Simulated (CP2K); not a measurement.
# CH3BFO (SMILES CO[B]F) at PM6

What is the vertical doublet–quartet gap of CH3BFO at PM6? 

The results are computed with CP2K 2026.2.

1 further run of the same task is left out (set aside as unsound or not needed).

## Step 1: The system as given

The species is CH3BFO (7 atoms), meant as a doublet with charge 0. As SMILES, `CO[B]F`. The shape is that of a GFN2-xTB optimisation. This is one conformer, not always the lowest.

Bond lengths: C1–O2 1.432 Å, O2–B3 1.312 Å, B3–F4 1.351 Å, C1–H5 1.090 Å, C1–H6 1.090 Å, C1–H7 1.090 Å. Angles: C1–O2–B3 127.2°, O2–B3–F4 121.3°, O2–C1–H5 107.9°, O2–C1–H6 107.7°, O2–C1–H7 110.9°, H5–C1–H6 109.8°, H5–C1–H7 110.2°, H6–C1–H7 110.3°.

## Step 2: The energy at PM6

File gas.inp:

```
&GLOBAL
 PROJECT gas
 RUN_TYPE ENERGY
 PRINT_LEVEL MEDIUM
&END
&FORCE_EVAL
 METHOD Quickstep
 &DFT
  MULTIPLICITY 2
  UNRESTRICTED_KOHN_SHAM T
  &QS
   METHOD PM6
   EPS_DEFAULT 1.0E-10
   &SE
    &COULOMB
     CUTOFF [angstrom] 50
     RC_RANGE [angstrom] 0
    &END
    &EXCHANGE
     CUTOFF [angstrom] 50
     RC_RANGE [angstrom] 0
    &END
   &END
  &END
  &POISSON
   PERIODIC NONE
   POISSON_SOLVER ANALYTIC
  &END
  ! self-consistent field
  &SCF
   SCF_GUESS ATOMIC
   EPS_SCF 1.0E-06
   MAX_SCF 150
   ADDED_MOS 4
   &DIAGONALIZATION
    ALGORITHM STANDARD
   &END
   &MIXING
    METHOD DIRECT_P_MIXING
    ALPHA 0.4
   &END
  &END
  &PRINT
   &MOMENTS
    PERIODIC F
    REFERENCE COM
    MAX_MOMENT 1
   &END
   &MO ON
    ENERGIES T
    OCCUPATION_NUMBERS T
    NDIGITS 6
    &EACH
     QS_SCF 0
    &END
    ADD_LAST NUMERIC
   &END
   &HIRSHFELD OFF
   &END
  &END
 &END
 &SUBSYS
  &CELL
   ABC 18.8 18.1 18.7
   PERIODIC NONE
  &END
  &COORD
   C     -0.567050     0.323340     0.423810
   O      0.667870    -0.393090     0.532230
   B      1.426440    -0.820060    -0.449210
   F      1.088520    -0.608140    -1.740100
   H     -1.353120    -0.295410     0.856070
   H     -0.466850     1.245750     0.995420
   H     -0.795800     0.547610    -0.618210
  &END
  &TOPOLOGY
   &CENTER_COORDINATES
   &END
  &END
 &END
&END
```

The run is started by

```console
$ OMP_NUM_THREADS=1 cp2k.psmp gas.inp > gas.out
```

Output:

```text
CP2K| version string:                                       CP2K version 2026.2
[...]
 GLOBAL| Method name                                                        CP2K
[...]
 GLOBAL| Run type                                                         ENERGY
[...]
                             - Atoms:                                          7
[...]
                             - Spherical basis functions:                     19
[...]
 Number of electrons:                                                         12
[...]
     1 P_Mix/Diag. 0.40E+00    0.0     0.53137769       -31.2528925149 -3.13E+01
[...]
    17 DIIS/Diag.  0.11E-06    0.0     0.00000017       -36.1008739236 -5.88E-12
  *** SCF run converged in    17 steps ***
  Core-core repulsion energy [eV]:                           1304.23928413906947
  Core Hamiltonian energy [eV]:                             -1636.30023029270228
  Two-electron integral energy [eV]:                        -1300.58758347516982
  Electronic energy [eV]:                                   -2286.59402203028731
  Total energy [eV]:                                         -982.35473789121795
  Atomic reference energy [eV]:                               977.23887914955935
  Heat of formation [kcal/mol]:                              -117.97451456035517
[...]
 SE_DIPOLE| Moment [Debye]          1.48268290      -0.84917505      -0.84897595
 SE_DIPOLE| Derivative [a.u.]       0.00000000       0.00000000       0.00000000
 ENERGY| Total FORCE_EVAL ( QS ) energy [hartree]            -36.100873923563057
[...]
```

It took 0.24 s on 1 thread of Arm Neoverse V2, shared host.

## Step 3: The quartet, same level

File job.inp:

```
&force_eval
   method QS
   &dft
      multiplicity 4
      lsd T
      &qs
         method PM6
         eps_default 1.0E-10
         &se
            &coulomb
               cutoff [angstrom] 50
               rc_range [angstrom] 0
            &end coulomb
            &exchange
               cutoff [angstrom] 50
               rc_range [angstrom] 0
            &end exchange
         &end se
      &end qs
      &poisson
         periodic NONE
         poisson_solver ANALYTIC
      &end poisson
      &scf
         scf_guess ATOMIC
         eps_scf 1.0E-06
         max_scf 50
         &ot
            minimizer DIIS
            preconditioner FULL_ALL
         &end ot
         &outer_scf
            eps_scf 1.0E-06
            max_scf 10
         &end outer_scf
      &end scf
      &print
         &moments
            periodic F
            reference COM
            max_moment 1
         &end moments
         &mo_cubes
            nlumo 3
            nhomo -1
            write_cube F
         &end mo_cubes
         &hirshfeld OFF
         &end hirshfeld
      &end print
   &end dft
   &subsys
      &cell
         abc 18.8 18.1 18.7
         periodic NONE
      &end cell
      &coord
         C     -0.567050     0.323340     0.423810
         O      0.667870    -0.393090     0.532230
         B      1.426440    -0.820060    -0.449210
         F      1.088520    -0.608140    -1.740100
         H     -1.353120    -0.295410     0.856070
         H     -0.466850     1.245750     0.995420
         H     -0.795800     0.547610    -0.618210
      &end coord
      &topology
         &center_coordinates
         &end center_coordinates
      &end topology
   &end subsys
&end force_eval

&global
   project job
   run_type ENERGY
   print_level MEDIUM
&end global
```

The run is started by

```console
$ OMP_NUM_THREADS=1 cp2k.psmp -i job.inp -o job.out
```

Output:

```text
CP2K| version string:                                       CP2K version 2026.2
[...]
 GLOBAL| Method name                                                        CP2K
[...]
 GLOBAL| Run type                                                         ENERGY
[...]
                             - Atoms:                                          7
[...]
                             - Spherical basis functions:                     19
[...]
 Number of electrons:                                                         13
[...]
     1 OT DIIS     0.15E+00    0.0     0.21902207       -31.3153851411 -3.13E+01
[...]
    11 OT DIIS     0.15E+00    0.0     0.00000031       -35.9076878816 -6.53E-10
  *** SCF run converged in    11 steps ***
  Core-core repulsion energy [eV]:                           1304.23928413906947
  Core Hamiltonian energy [eV]:                             -1622.90677701262143
  Two-electron integral energy [eV]:                        -1316.86077094611687
  Electronic energy [eV]:                                   -2281.33716248567998
  Total energy [eV]:                                         -977.09787834661029
  Atomic reference energy [eV]:                               977.23887914955935
  Heat of formation [kcal/mol]:                                 3.25155601836323
[...]
 SE_DIPOLE| Moment [Debye]          0.61109871      -0.26641804      -1.50534037
 SE_DIPOLE| Derivative [a.u.]       0.00000000       0.00000000       0.00000000
 *** WARNING in qs_scf_post_se.F:140 :: Printing of MO cube files not ***
 *** implemented for Semi-Empirical method.                           ***
 ENERGY| Total FORCE_EVAL ( QS ) energy [hartree]            -35.907687881562438
[...]
```

Wall time 0.89 s (1 thread of Arm Neoverse V2, shared host).

## Step 4: Results

Level: PM6.

| quantity | value |
| --- | --- |
| doublet: total energy | -36.10087 Eh |
| doublet: dipole moment | 1.91 D |
| doublet: HOMO energy (highest over α and β) | -8.81 eV |
| doublet: LUMO energy (lowest over α and β) | -0.95 eV |
| doublet: heat of formation | -118.0 kcal/mol |
| quartet: total energy | -35.90769 Eh |
| quartet: dipole moment | 1.65 D |
| quartet: heat of formation | 3.3 kcal/mol |
| vertical energy of the quartet above the doublet | 5.257 eV |

**Reading.** At this shape the quartet lies 5.26 eV (507 kJ/mol) above the doublet.
